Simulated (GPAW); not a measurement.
Set up this calculation in GPAW 26.7.0, as an ASE script.

```
Task                : relaxation of cell and atoms
Functional          : BLYP
Dispersion          : D3(BJ)
Potentials or basis : PAW data sets generated in the run's folder for this functional
Cutoff              : 600 eV
Basis               : pw
k mesh              : 8 × 8 × 8
Occupations         : fermi-dirac, width 0.05 eV
Spin                : no spin polarisation
Eigensolver         : davidson
Maxiter             : 150
Optimizer           : BFGS
Fmax                : 0.02 eV/Å
Max steps           : 60
Convergence         : density=1e-05 forces=0.0001
```

The structure of PtSe lies in PtSe.xyz:

```xyz
2
Lattice="0.0000000000 2.7984111300 2.7984111300 2.7984111300 0.0000000000 2.7984111300 2.7984111300 2.7984111300 0.0000000000" Properties=species:S:1:pos:R:3 pbc="T T T"
Pt     2.7984111300      2.7984111300      2.7984111300
Se     0.0000000000      0.0000000000      0.0000000000
```

The cell comes from a database or a generator and needn't be the stable form of this composition.

These files were run (other wordings do the same):

run.py

```python
from ase.calculators.mixing import SumCalculator
from ase.filters import FrechetCellFilter
from ase.io import read, write
from ase.optimize import BFGS
from dftd3.ase import DFTD3
from gpaw import GPAW, PW, setup_paths

setup_paths.insert(0, '.')

atoms = read('PtSe.xyz')

calc = GPAW(mode=PW(600),
            xc='BLYP',
            kpts={'size': (8, 8, 8), 'gamma': True},
            occupations={'name': 'fermi-dirac', 'width': 0.05},
            nbands=22,
            convergence={'density': 1e-05, 'forces': 0.0001},
            eigensolver='davidson',
            maxiter=150,
            txt='gpaw.txt')
atoms.calc = SumCalculator([calc, DFTD3(method='blyp', damping='d3bj')])
opt = BFGS(FrechetCellFilter(atoms), trajectory='relax.traj', logfile='-')
done = opt.run(fmax=0.02, steps=60)
calc.write('gs.gpw')
write('result.traj', atoms)
print('Converged:', done)
print('Cell:', atoms.cell.cellpar().round(4))
print('Volume:', round(atoms.get_volume(), 4))
print(atoms.get_scaled_positions().round(5))
```

Potentials or basis: PAW data sets generated in the run's folder for this functional, pw.

Launch:

```console
$ gpaw-setup -f BLYP Pt Se
$ OMP_NUM_THREADS=1 python run.py
```

It gave:

```yaml
Relaxed_volume: 18.20 Å³/atom
Relaxed_cell: a = 3.720 Å, b = 3.720 Å, c = 3.720 Å, α = 60.00°, β = 60.00°, γ = 60.00°
Space_group_after_relaxing_to_0.05_Å: Fm-3m (No. 225)
Energy_gained_by_relaxing: 223.7 meV/atom
Ionic_steps: 5
Pressure_after_relaxing: -0.1 GPa
Band_gap_on_the_k_mesh: none (metal or under the smearing width)
Dispersion_energy_per_atom: -1.287 eV
```

Caveat: the real-space grid changes only in steps as the cell moves; the volume moved by over 15 % at a fixed basis, so the end points are rough; pairwise dispersion overbinds metals, which lowers pressure and volume.

Wall time 94 s on 1 thread of Arm Neoverse V1, with other jobs on the host, peak memory 0.24 GiB.
